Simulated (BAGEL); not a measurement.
**CHBrF− (SMILES F[CH-]Br) at FCI/STO-3G (density fitting with qzvpp-jkfit)**

Aim: the vertical singlet–triplet gap of CHBrF− at FCI/STO-3G (density fitting with qzvpp-jkfit), from 2 runs. 

The calculation is run with BAGEL 1.2.2.

3 further runs of the same task are left out: 2 that didn't finish, 1 set aside as unsound or not needed. Runs told in other sessions of the task aren't counted.

## (1) The structure to begin with

CHBrF− has 4 atoms, charge -1, and is taken as a singlet. As SMILES, `F[CH-]Br`. Geometry: relaxed at GFN2-xTB.

Bond lengths: F1–C2 1.430 Å, C2–Br3 2.064 Å, C2–H4 1.125 Å. Angles: F1–C2–Br3 104.4°, F1–C2–H4 101.8°, Br3–C2–H4 99.7°.

## (2) A single-point energy at FCI/STO-3G (density fitting with qzvpp-jkfit)

The input, calc.json:

```json
{ "bagel": [

{
  "title": "molecule",
  "basis": "sto-3g",
  "df_basis": "qzvpp-jkfit",
  "angstrom": true,
  "geometry": [
    { "atom": "F", "xyz": [   -0.295210,   -1.007570,    0.862400 ] },
    { "atom": "C", "xyz": [    0.332130,   -0.350030,   -0.242080 ] },
    { "atom": "Br", "xyz": [   -1.077140,    1.006110,   -0.900600 ] },
    { "atom": "H", "xyz": [    1.040210,    0.351480,    0.280280 ] }
  ]
},
{
  "title": "hf",
  "charge": -1
},
{
  "title": "fci",
  "nstate": 1,
  "charge": -1,
  "ncore": 11
}

]}
```

Launch:

```
BAGEL_NUM_THREADS=1 BAGEL calc.json > calc.out
```

The log of the run:

```text
* using 1 threads per process

  ===============================================================
  ===============================================================

  *** Geometry ***

  { "atom" : "F", "xyz" : [     -0.557866,     -1.904031,      1.629700 ] },
  { "atom" : "C", "xyz" : [      0.627635,     -0.661461,     -0.457465 ] },
  { "atom" : "Br", "xyz" : [     -2.035500,      1.901272,     -1.701887 ] },
  { "atom" : "H", "xyz" : [      1.965712,      0.664201,      0.529652 ] },

  Number of auxiliary basis functions:      436

  Since a DF basis is specified, we compute 2- and 3-index integrals:
    o Being stored without compression. Storage requirement is 0.003 GB

  Number of basis functions:       29
  Number of electrons      :       51

    * METHOD: MOLECULE                             0.26

  *** RHF ***

  === Nuclear Repulsion ===
   146.1975280309

      * DIIS with orbital gradients will be used.

  === RHF iteration (sto-3g) ===
      0      -2680.44074348          0.01065395           0.05
      1      -2680.47751612          0.00300056           0.05
      2      -2680.48093421          0.00103574           0.04
      3      -2680.48198507          0.00029638           0.05
      4      -2680.48208462          0.00008384           0.04
      5      -2680.48209157          0.00002083           0.04
      6      -2680.48209195          0.00000351           0.05
      7      -2680.48209196          0.00000083           0.05
      8      -2680.48209196          0.00000018           0.05
      9      -2680.48209196          0.00000004           0.04
     10      -2680.48209196          0.00000001           0.04
     11      -2680.48209196          0.00000000           0.04
    * SCF iteration converged.

    * Permanent dipole moment:
           (    0.665715,    -0.802652,    -0.032604) a.u.

    * METHOD: HF                                   0.81

  ---------------------------
        FCI calculation
  ---------------------------

  Performs exactly the same way as Knowles & Handy 1984 CPL

  o alpha-beta strings
      length:          1632
  o size of the space
      determinant space:  665856
      spin-adapted space: 197676

  o single displacement lists (alpha)
      length:         48960
  o single displacement lists (beta)
      length:         48960

     guess   0:   closed 111111111111111...   open ..................

  === FCI iteration ===

      0  0     -2680.48209196     4.44e-04      7.41
      1  0     -2680.55456324     1.75e-04      7.04
      2  0     -2680.56241243     7.22e-05      9.99
      3  0     -2680.56361391     3.00e-05      7.98
      4  0     -2680.56377684     1.24e-05      7.90
      5  0     -2680.56381075     5.69e-06      7.83
      6  0     -2680.56381729     2.80e-06     10.00
      7  0     -2680.56381871     1.17e-06     10.42
      8  0     -2680.56381896     4.36e-07      7.78
      9  0     -2680.56381900     1.61e-07      7.48
     10  0     -2680.56381901     6.28e-08      7.34
     11  0     -2680.56381901     2.51e-08      7.58
     12  0     -2680.56381901     1.03e-08      7.45
     13  0     -2680.56381901     4.34e-09      7.42
     14  0     -2680.56381901     1.71e-09      7.88
     15  0     -2680.56381901     6.97e-10      8.15
     16  0     -2680.56381901     2.91e-10      7.40
     17  0     -2680.56381901     1.19e-10      9.26
     18  0 *   -2680.56381901     4.48e-11      6.57

     * ci vector, state   0, <S^2> = -0.0000
       222222222222222...     0.9699814366
       22222222222222.2..    -0.0727858929
       2222222222.2222.2.    -0.0537014219

    * METHOD: FCI                                155.67

  ===============================================================
```

Run time: 2.6 min. Hardware: 1 thread of AMD EPYC, shared host; peak memory 2 GiB.

## (3) The triplet at the same level

The input, fci.json:

```json
{ "bagel": [

{
  "title": "molecule",
  "basis": "sto-3g",
  "df_basis": "qzvpp-jkfit",
  "angstrom": "true",
  "geometry": [
    { "atom": "F", "xyz": [   -0.295210,   -1.007570,    0.862400 ] },
    { "atom": "C", "xyz": [    0.332130,   -0.350030,   -0.242080 ] },
    { "atom": "Br", "xyz": [   -1.077140,    1.006110,   -0.900600 ] },
    { "atom": "H", "xyz": [    1.040210,    0.351480,    0.280280 ] }
  ]
},
{
  "title": "hf",
  "charge": -1
},
{
  "title": "fci",
  "nstate": 1,
  "charge": -1,
  "ncore": 11,
  "nspin": 2
}

]}
```

Launch:

```
BAGEL_NUM_THREADS=1 BAGEL fci.json > fci.out
```

The log of the run:

```text
* using 1 threads per process

  ===============================================================
  ===============================================================

  *** Geometry ***

  { "atom" : "F", "xyz" : [     -0.557866,     -1.904031,      1.629700 ] },
  { "atom" : "C", "xyz" : [      0.627635,     -0.661461,     -0.457465 ] },
  { "atom" : "Br", "xyz" : [     -2.035500,      1.901272,     -1.701887 ] },
  { "atom" : "H", "xyz" : [      1.965712,      0.664201,      0.529652 ] },

  Number of auxiliary basis functions:      436

  Since a DF basis is specified, we compute 2- and 3-index integrals:
    o Being stored without compression. Storage requirement is 0.003 GB

  Number of basis functions:       29
  Number of electrons      :       51

    * METHOD: MOLECULE                             0.26

  *** RHF ***

  === Nuclear Repulsion ===
   146.1975280309

      * DIIS with orbital gradients will be used.

  === RHF iteration (sto-3g) ===
      0      -2680.44074348          0.01065395           0.05
      1      -2680.47751612          0.00300056           0.05
      2      -2680.48093421          0.00103574           0.04
      3      -2680.48198507          0.00029638           0.04
      4      -2680.48208462          0.00008384           0.04
      5      -2680.48209157          0.00002083           0.05
      6      -2680.48209195          0.00000351           0.05
      7      -2680.48209196          0.00000083           0.04
      8      -2680.48209196          0.00000018           0.04
      9      -2680.48209196          0.00000004           0.04
     10      -2680.48209196          0.00000001           0.04
     11      -2680.48209196          0.00000000           0.04
    * SCF iteration converged.

    * Permanent dipole moment:
           (    0.665715,    -0.802652,    -0.032604) a.u.

    * METHOD: HF                                   0.74

  ---------------------------
        FCI calculation
  ---------------------------

  Performs exactly the same way as Knowles & Handy 1984 CPL

  o alpha-beta strings
      length:          3213
  o size of the space
      determinant space:  468180
      spin-adapted space: 313956

  o single displacement lists (alpha)
      length:          7344
  o single displacement lists (beta)
      length:        214200

     guess   0:   closed 11111111111111....   open ..............11..

  === FCI iteration ===

      0  0     -2680.32498654     5.40e-04      5.11
      1  0     -2680.40097484     2.77e-04      5.15
      2  0     -2680.41793905     1.15e-04      4.84
      3  0     -2680.42017690     5.50e-05      4.68
      4  0     -2680.42070273     2.36e-05      4.58
      5  0     -2680.42080417     1.11e-05      4.60
      6  0     -2680.42082309     5.18e-06      4.60
      7  0     -2680.42082741     2.12e-06      4.63
      8  0     -2680.42082809     9.81e-07      4.56
      9  0     -2680.42082826     4.83e-07      4.58
     10  0     -2680.42082830     2.37e-07      4.50
     11  0     -2680.42082831     1.12e-07      4.54
     12  0     -2680.42082831     4.81e-08      4.65
     13  0     -2680.42082831     1.96e-08      4.67
     14  0     -2680.42082831     7.83e-09      4.62
     15  0     -2680.42082831     3.21e-09      4.68
     16  0     -2680.42082831     1.34e-09      4.60
     17  0     -2680.42082831     5.87e-10      4.64
     18  0     -2680.42082831     2.44e-10      4.63
     19  0     -2680.42082831     1.03e-10      4.70
    ** throwing out 1 trial vectors **
     20  0 *   -2680.42082831     4.35e-11      4.29

     * ci vector, state   0, <S^2> = 2.0000
       ..    -0.9418769704
       ..     0.1587950384
       ..     0.1145500921
       ..     0.0787179758
       22222222222222a.a.     0.0653381107
       22222222222222a..a     0.0629718137
       ..    -0.0548001543
       ..    -0.0529937575

    * METHOD: FCI                                 99.38

  ===============================================================
```

It took 1.7 min on 1 thread of AMD EPYC, shared host; peak memory 1.4 GiB.

## (4) What came out

Level: FCI/STO-3G (density fitting with qzvpp-jkfit), 11 core orbitals frozen.

```
                                        quantity           value
                           singlet: total energy  -2680.56382 Eh
                           triplet: total energy  -2680.42083 Eh
vertical energy of the triplet above the singlet        3.891 eV
```

**Reading.** At this shape the triplet lies 3.89 eV (375 kJ/mol) above the singlet. For an anion a state so high probably lies above electron detachment. In a minimal basis such a difference can be off by several eV, whatever the method.
